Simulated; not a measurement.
# TaC: the cost of one run

Method: DFT PBE, scalar-relativistic, plane waves, PAW.

### Step 1. The system as given

It takes space group P2/m (No. 10, monoclinic). The conventional cell has a = 3.653 Å, b = 2.238 Å, c = 4.531 Å, α = 90.00°, β = 111.14°, γ = 90.00°. Ta (site symmetry 2/m) has 2 Ta at 2.24 Å and 2 C at 2.27 Å as nearest neighbours. C (site symmetry 2/m) is surrounded by 2 C at 2.24 Å and 2 Ta at 2.27 Å.

As a file:

```
Ta C
1.0
     3.65304    0.00000    0.00000
     0.00000    2.23810    0.00000
    -1.63439    0.00000    4.22617
Ta C
1 1
Direct
  0.50000 0.00000 0.50000
  0.50000 0.00000 0.00000
```

The cell is invented: random cell by space group and Wyckoff sites (P2/m, No. 10). Lengths come from tabulated atomic sizes and are only a guess.

### Step 2. A first look at the guess

Contents of input.yaml:

```yaml
crystal:
  lattice:
    - [3.65303941, 0.0, 0.0]
    - [0.0, 2.23809649, 0.0]
    - [-1.63439226, 0.0, 4.22617102]
  atoms:
    - { symbol: Ta, position: [0.5, 0.0, 0.5] }
    - { symbol: C, position: [0.5, 0.0, 0.0] }
basis:
  ecutwfc: 420
kpoints:
  mp_grid: { grid: [6, 8, 4] }
hamiltonian:
  xc: pbe
scf:
  occupations: { method: gaussian, width: 0.1 }
  lower_state_search: "off"
output:
  forces: true
  stress: true
  eigenvalues: true
```

The run is started by

```console
$ dft run input.yaml --threads 1 --pin off --max-ram 2560MiB --backend cpu --events-out ev --progress --plain --runs-dir out
```

What time and memory should one allow on 1 thread of Arm Neoverse V2, shared host?

About 1.4 s, with a peak of 0.3 GiB.
